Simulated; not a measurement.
# Ni2O: a trial structure relaxed, part 3 of 3

The task: take a trial cell of Ni2O to zero force and stress, then test the end with a random kick.

DFT PBE, scalar-relativistic, plane waves, PAW.

## (6) Random kick, then relaxation

Atoms are moved at random (σ = 0.1 Å a coordinate) and the cell is strained at random (σ = 1.5 % a component).

input.yaml

```yaml
crystal:
  lattice:
    - [-0.0202100298, 2.5713747242, 2.494497663]
    - [2.5130849162, 2.5824181547, -0.0312534603]
    - [-2.5742286687, 5.2572335221, -2.5887717069]
  atoms:
    - { symbol: Ni, position: [0.4006387015, 0.3563578145, 0.8815891879], spin: 1.14 }
    - { symbol: Ni, position: [0.8675180903, 0.907075659, 0.343327818], spin: 1.14 }
    - { symbol: Ni, position: [0.1046976398, 0.1360018518, 0.6307120963], spin: 1.14 }
    - { symbol: Ni, position: [0.6378279757, 0.6537485479, 0.1206374833], spin: 1.14 }
    - { symbol: O, position: [0.0335410729, -0.0667584005, 1.0207938384], spin: 0.39 }
    - { symbol: O, position: [0.4557765199, 0.5135745273, 0.502939576], spin: 0.39 }
basis:
  ecutwfc: 420
kpoints:
  mp_grid: { grid: [8, 8, 8] }
hamiltonian:
  xc: pbe
scf:
  occupations: { method: gaussian, width: 0.2 }
  lower_state_search: "off"
output:
  forces: true
  stress: true
  eigenvalues: true
  populations: true
magnetization:
  spin_polarized: true
relax:
  adjacent_minimum: "off"
  f_tol: 0.025
  max_steps: 60
  cell: { stress_tol: 0.25 }
```

The run is started by

```console
> dft run input.yaml --threads 1 --pin off --max-ram 2560MiB --backend cpu --events-out ev --progress --plain --runs-dir out
```

The log of the run:

```text
Warning: RAYON_NUM_THREADS=1 ignored (pool sized by the plan → 1); use --threads N
Engine: dft, aarch64-unknown-linux-gnu
Pseudopotentials: kind: paw
Pseudopotential: Ni, paw, valence charge 18, recommended cutoff 420 eV (normal), Ni.paw
Pseudopotential: O, paw, valence charge 6, recommended cutoff 420 eV (normal), O.paw
Functional definition: PBE
  parameter kappa = 0.804
  parameter beta = 0.06672455060314922
  exchange = pbe_x(kappa = kappa, mu = beta*pi^2/3)
  correlation = pbe_c(beta = beta)
Crystal: 6 atoms, lattice volume = 66.607 Å³
Basis set: ecut = 420 eV, 1281 PW (Γ), exchange–correlation on 48×50×90 points (8 copies of the dense FFT grid, shifted against one another)
Bands: 54, of which v1, the nominal top of the filled ones, is band 42 counted from 1 (41 counted from 0)
Symmetry: 1 space group operations
Space group: P1 (ITA 1), of the structure as read, at distance tolerance 4.1e-5 Å
Magnetic group: BNS 1.1 (UNI 1), of the structure as read, at distance tolerance 4.1e-5 Å
k-points: 260 of 512 (time reversal used)
Non-local potential: Ni, projectors of the file, l = 0: 3, l = 1: 2, l = 2: 3, l = 3: 1
Non-local potential: O, projectors of the file, l = 0: 2, l = 1: 2, l = 2: 1
PAW form: soft (Blöchl's): semilocal exchange-correlation on the pseudo side does not see the compensation charge
PAW one-centre angular grid: Ni, 590 points (default); XC on 64 Gauss nodes
PAW one-centre angular grid: O, 110 points (default); XC on 64 Gauss nodes
Initial density: superposition of atomic densities (chi_scale 0.1, normalization cell, long waves kept (reshape's long-wave potential 0.07 eV rms))
Starting moments: Σ|m| = 5.34 μB on 6 of 6 sites
Initial wavefunctions: pseudopotential atomic-orbital guess
Functional: x = pbe(κ = 0.804, μ = 0.2195149727645171), c = pbe(β = 0.06672455060314922)
SCF iter   1: F=—  HF=-24502.152194 eV  |F-HF|=—  |Δ(HF+E_count)|=         —  Δρ=3.13e-1 (↑1.61e-1 ↓3.13e-1)  dr2=1.21e2  dr2_m=6.12e0  M=1.421 μB ∫|m|=1.477 μB  β_m=0.30  ethr=3.10e-3  ⟨swp⟩=5.5  Hψ=91109  notcnv=0  defer=43
preconditioner: auto → Kerker (q_TF=auto, 2.836 Å⁻¹)  [metal: Δε(μ)=0.004 eV  Ē_g=10.894 eV  σ=0.200 eV  W_gap=0.01  n_scr=28 (ndim 8)  ℏωp=32.8 eV  f_vac=0.000  D(μ)=3.96/eV (n_scr^D=36)]
spin=Collinear: Kerker preconditioning applied to the charge; magnetization (m = ρ↑ − ρ↓) channel mixes plain (no charge-response kernel on spin).
SCF iter   2: F=—  HF=-24488.388832 eV  |F-HF|=—  |Δ(HF+E_count)|=    1.38e1  Δρ=6.53e-2 (↑3.56e-2 ↓6.53e-2)  dr2=1.98e0  dr2_m=4.25e-1  M=4.271 μB ∫|m|=4.343 μB  β_m=0.30  ethr=3.10e-3  ⟨swp⟩=3.9  Hψ=69655  notcnv=0  defer=1609
SCF iter   3: F=—  HF=-24487.593134 eV  |F-HF|=—  |Δ(HF+E_count)|=   7.96e-1  Δρ=4.79e-2 (↑3.02e-2 ↓4.79e-2)  dr2=2.95e0  dr2_m=3.45e-1  M=4.141 μB ∫|m|=4.263 μB  β_m=0.30  ethr=2.36e-3  ⟨swp⟩=2.4  Hψ=49288  notcnv=0  defer=1089
SCF iter   4: F=—  HF=-24487.450805 eV  |F-HF|=—  |Δ(HF+E_count)|=   1.42e-1  Δρ=5.38e-2 (↑2.70e-2 ↓5.38e-2)  dr2=2.66e0  dr2_m=4.12e-1  M=4.241 μB ∫|m|=4.395 μB  β_m=0.30  ethr=2.36e-3  ⟨swp⟩=2.0  Hψ=36875  notcnv=0  defer=1096
SCF iter   5: F=—  HF=-24487.158247 eV  |F-HF|=—  |Δ(HF+E_count)|=   2.93e-1  Δρ=2.87e-2 (↑1.71e-2 ↓2.87e-2)  dr2=4.07e-1  dr2_m=2.09e-1  M=4.414 μB ∫|m|=4.600 μB  β_m=0.30  ethr=2.36e-3  ⟨swp⟩=3.0  Hψ=41960  notcnv=0  defer=1096
SCF iter   6: F=—  HF=-24487.219832 eV  |F-HF|=—  |Δ(HF+E_count)|=   6.16e-2  Δρ=4.31e-2 (↑1.25e-2 ↓4.31e-2)  dr2=1.40e0  dr2_m=2.97e-1  M=4.491 μB ∫|m|=4.704 μB  β_m=0.30  ethr=4.85e-4  ⟨swp⟩=2.0  Hψ=36308  notcnv=0  defer=1088
SCF iter   7: F=—  HF=-24487.209260 eV  |F-HF|=—  |Δ(HF+E_count)|=   1.06e-2  Δρ=1.99e-2 (↑7.62e-3 ↓1.99e-2)  dr2=1.31e-1  dr2_m=9.23e-2  M=4.496 μB ∫|m|=4.734 μB  β_m=0.30  ethr=4.85e-4  ⟨swp⟩=1.5  Hψ=27370  notcnv=0  defer=1088
SCF iter   8: F=—  HF=-24487.231732 eV  |F-HF|=—  |Δ(HF+E_count)|=   2.25e-2  Δρ=2.02e-2 (↑6.18e-3 ↓2.02e-2)  dr2=2.24e-1  dr2_m=7.22e-2  M=4.503 μB ∫|m|=4.763 μB  β_m=0.30  ethr=1.55e-4  ⟨swp⟩=1.2  Hψ=27214  notcnv=0  defer=1088
Mixer restart at iter 8: flushing history
spin-set hold released at iteration 8 (site moments contracting): the magnetisation degrees of freedom join the quasi-Newton model from the next iteration; the mixer history was flushed
SCF iter   9: F=—  HF=-24487.268225 eV  |F-HF|=—  |Δ(HF+E_count)|=   3.65e-2  Δρ=3.91e-2 (↑6.60e-3 ↓3.91e-2)  dr2=9.89e-1  dr2_m=2.02e-1  M=4.499 μB ∫|m|=4.775 μB  β_m=0.15  ethr=1.55e-4  ⟨swp⟩=2.0  Hψ=39875  notcnv=0  defer=1088  recentre
[... 17 lines left out ...]
SCF 1 converged in 26 iterations: F = -24487.239499 eV  dr2 = 5.65e-9
relax step   1: F+E_penalty+E_count = -24487.23949874 eV  Δ(F+E_penalty+E_count) = +0.000e0 eV  max|allowed force component| = 8.203e-1 eV/Å  Δτ_max = 0.0000 Å  P = -2.356 GPa  Ω = 66.607 Å³  (26 SCF iters, dr2 threshold 1.00e-7 eV, accepted)
Crystal: 6 atoms, lattice volume = 65.989 Å³
Basis set: ecut = 420 eV, 1265 PW (Γ), exchange–correlation on 48×50×90 points (8 copies of the dense FFT grid, shifted against one another)
Initial density: handed on by an earlier stage of this run
Starting moments: Σ|m| = 5.34 μB on 6 of 6 sites; this step starts from the density that it was given
Initial wavefunctions: those handed on with the density
[... 2 lines left out ...]
preconditioner: auto → Kerker (q_TF=auto, 2.840 Å⁻¹)  [metal: Δε(μ)=0.010 eV  Ē_g=9.708 eV  σ=0.200 eV  W_gap=0.03  n_scr=28 (ndim 8)  ℏωp=33.0 eV  f_vac=0.005  D(μ)=4.48/eV (n_scr^D=42)]
spin=Collinear: Kerker preconditioning applied to the charge; magnetization (m = ρ↑ − ρ↓) channel mixes plain (no charge-response kernel on spin).
[... 1 line left out ...]
SCF iter   3: F=—  HF=-24487.348584 eV  |F-HF|=—  |Δ(HF+E_count)|=   2.03e-2  Δρ=6.85e-3 (↑2.94e-3 ↓6.85e-3)  dr2=6.13e-2  dr2_m=6.14e-3  M=4.483 μB ∫|m|=4.834 μB  β_m=0.11  ethr=2.60e-4  ⟨swp⟩=1.4  Hψ=28477  notcnv=0
SCF iter   4: F=—  HF=-24487.345114 eV  |F-HF|=—  |Δ(HF+E_count)|=   3.47e-3  Δρ=3.83e-3 (↑2.17e-3 ↓3.83e-3)  dr2=1.66e-2  dr2_m=1.42e-3  M=4.485 μB ∫|m|=4.835 μB  β_m=0.18  ethr=7.29e-5  ⟨swp⟩=1.0  Hψ=28152  notcnv=0
SCF iter   5: F=—  HF=-24487.342052 eV  |F-HF|=—  |Δ(HF+E_count)|=   3.06e-3  Δρ=2.38e-3 (↑6.74e-4 ↓2.38e-3)  dr2=3.27e-3  dr2_m=8.20e-4  M=4.490 μB ∫|m|=4.840 μB  β_m=0.23  ethr=1.97e-5  ⟨swp⟩=2.0  Hψ=41228  notcnv=0
SCF iter   6: F=—  HF=-24487.341832 eV  |F-HF|=—  |Δ(HF+E_count)|=   2.20e-4  Δρ=1.16e-3 (↑6.30e-4 ↓1.16e-3)  dr2=1.61e-3  dr2_m=1.88e-4  M=4.486 μB ∫|m|=4.836 μB  β_m=0.30  ethr=3.89e-6  ⟨swp⟩=1.4  Hψ=35960  notcnv=0
SCF iter   7: F=—  HF=-24487.341875 eV  |F-HF|=—  |Δ(HF+E_count)|=   4.24e-5  Δρ=1.85e-3 (↑5.19e-4 ↓1.85e-3)  dr2=2.86e-3  dr2_m=4.11e-4  M=4.487 μB ∫|m|=4.837 μB  β_m=0.24  ethr=1.91e-6  ⟨swp⟩=1.0  Hψ=28040  notcnv=0
SCF iter   8: F=—  HF=-24487.341775 eV  |F-HF|=—  |Δ(HF+E_count)|=   1.00e-4  Δρ=1.14e-3 (↑1.79e-4 ↓1.14e-3)  dr2=6.94e-4  dr2_m=2.13e-4  M=4.487 μB ∫|m|=4.837 μB  β_m=0.27  ethr=1.91e-6  ⟨swp⟩=1.0  Hψ=27977  notcnv=0
SCF iter   9: F=—  HF=-24487.341737 eV  |F-HF|=—  |Δ(HF+E_count)|=   3.79e-5  Δρ=2.17e-4 (↑1.36e-4 ↓2.17e-4)  dr2=2.99e-5  dr2_m=9.91e-6  M=4.487 μB ∫|m|=4.837 μB  β_m=0.49  ethr=8.26e-7  ⟨swp⟩=1.0  Hψ=28023  notcnv=0
SCF iter  10: F=—  HF=-24487.341740 eV  |F-HF|=—  |Δ(HF+E_count)|=   3.41e-6  Δρ=3.04e-4 (↑8.08e-5 ↓3.04e-4)  dr2=9.12e-5  dr2_m=8.99e-6  M=4.487 μB ∫|m|=4.837 μB  β_m=0.49  ethr=3.55e-8  ⟨swp⟩=2.4  Hψ=46773  notcnv=0
SCF iter  11: F=—  HF=-24487.341740 eV  |F-HF|=—  |Δ(HF+E_count)|=   4.52e-8  Δρ=2.49e-4 (↑4.50e-5 ↓2.49e-4)  dr2=5.68e-5  dr2_m=6.65e-6  M=4.487 μB ∫|m|=4.837 μB  β_m=0.45  ethr=3.55e-8  ⟨swp⟩=1.0  Hψ=27905  notcnv=0
SCF iter  12: F=—  HF=-24487.341739 eV  |F-HF|=—  |Δ(HF+E_count)|=   1.24e-6  Δρ=9.98e-5 (↑2.24e-5 ↓9.98e-5)  dr2=7.60e-6  dr2_m=1.06e-6  M=4.487 μB ∫|m|=4.837 μB  β_m=0.37  ethr=3.55e-8  ⟨swp⟩=1.0  Hψ=27926  notcnv=0
Step cancelled. What follows is not a result of the run: it is the report of the last solve that finished, which converged after 26 SCF iterations.
Magnetization: 4.5257 μB (44.2628 up, 39.7372 down)
Absolute magnetization: 4.8817 μB (∫|ρ↑−ρ↓|, with the PAW one-centre terms)
Spin contamination: 0.0402 ħ² per cell (⟨S²⟩ above its minimum at these occupations)
Per-site moments (μB) at R_I (Å): [(0.9940233808381841, 0.8764584445831652), (0.999335560434261, 0.8038872126069406), (1.038206054505601, 0.8747217581791513), (0.9733479344107155, 0.8156364262442528), (0.2764341027386243, 0.8038872126069406), (0.32438686472410266, 0.8747217581791513)]
Free energy (F): -24487.239499 eV
Harris-Foulkes:  -24487.239499 eV  (|F-HF|=3.68e-9)
Internal energy: -24487.144880 eV  (E = F + TS)
E sigma→0 (E₀):  -24487.192189 eV
Entropy (-TS):   -0.094619 eV (-15.770 meV/atom)
Fermi energy:    13.659160 eV
--- Per-component energies (eV) ---
  E_band       = -1407.968994
  E_kinetic    = 1471.109703
  E_local      = -16393.612800  (includes V_loc(G=0)·N_el)
  E_nonlocal   = 2681.737221
  E_hartree    = 6836.275823
  E_xc         = -476.554606
  E_vxc        = -612.090641  (∫ρ·V_xc dr)
  E_paw        = -6865.256996  (= ΣΔE_a)
  E_vpaw       = -2227.667307  (= ΣTr[D̂ρ^β])
  E_aug_tail   = 0.006902  (compensation charges beyond the density's cutoff)
  E_ewald      = -11740.850126
  E_smearing   = -0.094619  (= −TS)
  E_closure    = -0.000000  (closes the sum)
  Σ components = -24487.239499   (vs F -24487.239499, Δ=0.00e0)
--- Forces (eV/Å), atoms counted from 1 ---
  atom   1  Ni     0.82031392    -0.08536389    -0.02371756
  atom   2  Ni    -0.14611412     0.67325499    -0.17661249
  atom   3  Ni     0.31018840    -0.10045189     0.65051431
  atom   4  Ni     0.18670274    -0.15589970    -0.18445787
  atom   5  O     -0.70901847    -0.28140056     0.30732205
  atom   6  O     -0.46209057    -0.05014443    -0.57305904
  max |Σ_I F_I| component: 1.81e-5 eV/Å
--- Stress (GPa, compression-positive) ---
       -1.766365      -0.378877       1.056444
       -0.378877      -3.635006      -0.385796
        1.056443      -0.385796      -1.667021
  P = ⅓ Tr σ = -2.3561 GPa (-23.561 kbar)
--- Band table (eV; the first three rows and the last of 520) ---
  k-point 0 ↑: bands = ["-90.0972", "-90.0164", "-89.8967", "-89.8809", "-50.7067", "-50.6405", "-50.4785", "-50.4490", "-50.4080", "-50.3687", "-50.3592", "-50.3013", "-50.2802", "-50.2767", "-50.1978", "-50.1811", "-6.7290", "-5.8483", "6.0629", "6.9481", "7.2247", "7.3672", "7.9959", "8.0856", "9.9738", "10.1090", "10.1798", "11.1923", "11.2204", "11.2570", "11.3761", "11.5300", "11.5786", "11.7386", "12.0563", "12.4284", "12.4594", "12.5750", "12.8357", "12.9671", "12.9943", "13.0744", "13.1902", "13.2668", "13.2806", "14.6941", "16.8216", "21.5116", "21.6488", "22.0804", "22.8389", "23.1142", "25.8000", "27.0633"]
  k-point 1 ↑: bands = ["-90.0972", "-90.0164", "-89.8967", "-89.8809", "-50.7067", "-50.6405", "-50.4785", "-50.4491", "-50.4080", "-50.3687", "-50.3592", "-50.3010", "-50.2811", "-50.2761", "-50.1978", "-50.1812", "-6.7251", "-5.8527", "6.0786", "6.9496", "7.2203", "7.2908", "7.9923", "8.0800", "10.0552", "10.1440", "10.2457", "11.0445", "11.1014", "11.2651", "11.5270", "11.5903", "11.6932", "11.7841", "12.0913", "12.3696", "12.4336", "12.5334", "12.8078", "12.9313", "12.9984", "13.0763", "13.1903", "13.2664", "13.2818", "14.4944", "17.0247", "21.2442", "21.6841", "22.1168", "22.8634", "23.1464", "25.8283", "26.9613"]
  k-point 2 ↑: bands = ["-90.0972", "-90.0164", "-89.8966", "-89.8809", "-50.7067", "-50.6405", "-50.4784", "-50.4492", "-50.4081", "-50.3688", "-50.3593", "-50.3002", "-50.2827", "-50.2751", "-50.1978", "-50.1812", "-6.7156", "-5.8636", "6.1245", "6.9516", "7.0818", "7.2475", "7.9834", "8.0663", "10.1356", "10.2104", "10.5503", "10.8596", "10.9133", "11.3464", "11.6667", "11.7343", "11.8895", "11.9407", "12.1467", "12.2480", "12.3504", "12.4306", "12.7161", "12.8308", "12.9868", "13.0885", "13.1893", "13.2556", "13.2877", "14.0702", "17.4957", "20.5928", "21.8046", "22.1882", "22.9294", "23.2049", "25.9112", "26.7401"]
  k-point 259 ↓: bands = ["-88.8719", "-88.7627", "-88.6577", "-88.6168", "-49.4259", "-49.3100", "-49.3024", "-49.2719", "-49.1697", "-49.1584", "-49.1399", "-49.1134", "-49.0915", "-49.0715", "-49.0389", "-49.0143", "-5.9999", "-5.1276", "6.2014", "7.0436", "7.3366", "7.9772", "8.2064", "8.7047", "11.1281", "11.2838", "11.4842", "11.8150", "11.9078", "12.1022", "12.3809", "12.4648", "12.6156", "12.8268", "12.9844", "13.0896", "13.1792", "13.2208", "13.2762", "13.5093", "13.7229", "13.9422", "14.0539", "14.1940", "15.7981", "15.8994", "18.2584", "18.6043", "20.1581", "20.7857", "22.1967", "22.5849", "23.9417", "24.6213"]
End of that report.
Error: SIGTERM received: cancelled by the caller after 12 completed SCF iterations
```

It took 7.5 min on 1 thread of Arm Neoverse V2, shared host.

It was stopped at the time limit.

## (7) What came out

This closing draws on all 3 parts. Changes of volume or cell count from the first structure of part 1.

```
                                                              quantity                                                                      value
                                symmetry at the end (tolerance 0.05 Å)                                                space group Fm-3m (No. 225)
                                                     conventional cell  a = 5.044 Å, b = 5.044 Å, c = 5.044 Å, α = 90.00°, β = 90.00°, γ = 90.00°
                                                                volume                                                              10.70 Å³/atom
energy over the elements (uncorrected; H, N, O, F and Cl as molecules)                                                              +0.27 eV/atom
                                                       gap on the mesh                                                               none (metal)
                                                          total moment                                                               2.37 μB/cell
```

**Reading.** The symmetry goes from space group I4/mmm (No. 139) to space group Fm-3m (No. 225), and the volume per atom grows by 35.9 % from the first guess. With a positive formation energy it can't be a ground state. No finished test with a distortion of lower symmetry is shown, so the end may be a saddle point. Other magnetic orders were not searched.
